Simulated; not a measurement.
# Rf in [Hg] 5f14 6p5 6d2 7s2 7p1: an all-electron calculation

Aim: the levels, the sizes of the orbitals and the parts of the energy of neutral rutherfordium.

Program: a radial shooting solver on a logarithmic mesh, Libxc functionals. Level of theory: scalar-relativistic Kohn-Sham, PBE, spin-polarised, spherical densities, point nucleus; open shells are filled with parallel spins first. These are calculated values, not measurements, unless marked.

**1. The atom as given**

```
element       : rutherfordium (Z = 104)
charge        : 0
electrons     : 104
configuration : [Hg] 5f14 6p5 6d2 7s2 7p1
```

Outer shells as boxes (Hund's rule):

Rf
```
[Hg] core
5f [↑↓][↑↓][↑↓][↑↓][↑↓][↑↓][↑↓]
6p [↑↓][↑↓][↑ ]
6d [↑ ][↑ ][  ][  ][  ]
7s [↑↓]
7p [↑ ][  ][  ]
```

In the logs a row gives level, spin channel, occupation and eigenvalue; Etot, Ekin, Encl (electron-nucleus), Eh (Hartree) and Exc are energies, all in hartree; err is the last residual, it the number of iterations.

**2. The calculation**

Input:

```text
Z 104
configuration [Hg] 5f14 6p5 6d2 7s2 7p1
relativity scalar-relativistic
functional pbe,pbe
spin polarised
nucleus point
c 137.035999084
```

Output:

```text
1s      1   1.0000       -5818.26229566
2s      1   1.0000       -1143.49177859
2p      1   3.0000        -897.20622316
3s      1   1.0000        -299.71024962
3p      1   3.0000        -233.27759329
3d      1   5.0000        -187.20231444
4s      1   1.0000         -81.83403501
4p      1   3.0000         -60.30317347
4d      1   5.0000         -42.74019255
4f      1   7.0000         -25.44500965
5s      1   1.0000         -19.54490165
5p      1   3.0000         -12.57026901
5d      1   5.0000          -6.43666475
5f      1   7.0000          -0.85235485
6s      1   1.0000          -3.06837635
6p      1   3.0000          -1.42634667
6d      1   2.0000          -0.20586500
7s      1   1.0000          -0.30735158
7p      1   1.0000          -0.08866102
1s      2   1.0000       -5818.26013511
2s      2   1.0000       -1143.48931815
2p      2   3.0000        -897.20335346
3s      2   1.0000        -299.70892938
3p      2   3.0000        -233.27622549
3d      2   5.0000        -187.20046391
4s      2   1.0000         -81.83122853
4p      2   3.0000         -60.30035803
4d      2   5.0000         -42.73705547
4f      2   7.0000         -25.44212141
5s      2   1.0000         -19.53867295
5p      2   3.0000         -12.56514810
5d      2   5.0000          -6.43014996
5f      2   7.0000          -0.83073067
6s      2   1.0000          -3.02892256
6p      2   2.0000          -1.36720972
6d      2   0.0000          -0.14279238
7s      2   1.0000          -0.25363043
7p      2   0.0000          -0.05172460
Etot -38523.59106884045
Ekin 48609.78653060793
Encl -100555.48253981196
Eh 14015.323896183225
Exc -593.2189558196484
err 2.6770395110169083e-09
it 15
```

**3. Shells**

Sizes of the orbitals, from the radial functions (bohr):

```
  level  occupation  energy (eV)      <r>  outermost maximum (interpolated)  90 % within  nodes
  1s up           1      -158323  0.01119                           0.00631       0.0211      0
1s down           1      -158323  0.01119                           0.00631       0.0211      0
  2s up           1       -31116  0.04696                            0.0393       0.0739      1
2s down           1       -31116  0.04696                            0.0393       0.0739      1
  2p up           3       -24414  0.04577                            0.0352       0.0752      0
2p down           3       -24414  0.04577                            0.0352       0.0752      0
  3s up           1      -8155.5   0.1218                             0.113        0.180      2
3s down           1      -8155.5   0.1218                             0.113        0.180      2
  3p up           3      -6347.8   0.1295                             0.119        0.194      1
3p down           3      -6347.8   0.1295                             0.119        0.194      1
  3d up           5      -5094.0   0.1187                            0.0980        0.184      0
3d down           5      -5094.0   0.1187                            0.0980        0.184      0
  4s up           1      -2226.8   0.2609                             0.250        0.373      3
4s down           1      -2226.7   0.2609                             0.250        0.373      3
  4p up           3      -1640.9   0.2876                             0.274        0.414      2
4p down           3      -1640.9   0.2876                             0.274        0.414      2
  4d up           5      -1163.0   0.2969                             0.276        0.437      1
4d down           5      -1162.9   0.2969                             0.276        0.437      1
  4f up           7      -692.39   0.2851                             0.235        0.436      0
4f down           7      -692.32   0.2851                             0.235        0.436      0
  5s up           1      -531.84   0.5242                             0.504        0.738      4
5s down           1      -531.67   0.5242                             0.504        0.738      4
  5p up           3      -342.05   0.5999                             0.570        0.851      3
5p down           3      -341.92   0.5999                             0.570        0.851      3
  5d up           5      -175.15   0.6884                             0.632        0.997      2
5d down           5      -174.97   0.6878                             0.632        0.996      2
  6s up           1      -83.495    1.135                              1.04         1.61      5
6s down           1      -82.421    1.131                              1.04         1.60      5
  6p up           3      -38.813    1.442                              1.28         2.08      4
6p down           2      -37.204    1.436                              1.27         2.07      4
  5f up           7      -23.194   0.9365                             0.742         1.47      1
5f down           7      -22.605   0.9278                             0.740         1.45      1
  7s up           1       -8.363    3.028                              2.62         4.41      6
7s down           1       -6.902    3.094                              2.64         4.54      6
  6d up           2       -5.602    2.394                              1.83         3.74      3
6d down           0       -3.886    2.469                              1.84         3.91      3
  7p up           1       -2.413    4.643                              3.81         6.99      5
7p down           0       -1.407    4.932                              3.98         7.47      5
```

Radial density 4πr²ρ:

```
r (bohr)  4πr²ρ (e/bohr)
0.000673           28.66
 0.00110           49.73
 0.00183           81.80
 0.00300           120.8
 0.00493           152.4
 0.00810           154.0
  0.0133           135.2
  0.0218           165.6
  0.0359           212.5
  0.0589           169.2
  0.0967           208.7
   0.159           141.7
   0.263           153.8
   0.432           60.99
   0.709           50.48
    1.16           19.24
    1.91           4.816
    3.14           1.517
    5.15          0.3456
    8.46         0.02784
```

Radial Coulomb (F) and exchange (G) integrals, eV:

```
integral  shells  value
      F0  7p, 7p  5.306
      F2  7p, 7p  2.834
      F0  7p, 6d  6.467
      F2  7p, 6d  2.343
      G1  7p, 6d  1.566
      G3  7p, 6d  1.115
      F0  7p, 7s  6.210
      G1  7p, 7s  3.057
      F0  7p, 5f  6.979
      F2  7p, 5f  0.861
```

X-ray form factor f at sin θ/λ (1/Å): 0.05: 102.30, 0.15: 93.73, 0.25: 84.24, 0.4: 70.93, 0.6: 57.16, 1: 40.87, 1.5: 29.60.

**4. Results**

| quantity | value |
| --- | --- |
| total energy | -38523.5911 hartree |
| exchange-correlation share of it | 1.54 % |
| −T/E | 1.2618 |
| highest occupied level | 7p up, -2.413 eV |
| most extended occupied level | 7p up, <r> = 4.64 bohr |
| radius at density 0.001 e/bohr³ | 5.18 bohr |
| maxima of the radial density | 5 |

What this shows: The radial density shows 5 maxima for 7 occupied principal shells; where shells overlap, one shows as a shoulder or not at all. −T/E is 1.262: with relativity the kinetic term as defined here no longer equals −E. This is not the tabulated ground configuration, so its levels and sizes aren't those of the ground state, and no measured value stands beside it.

Timing: the run behind this took 0.46 s on one thread (processor not recorded).
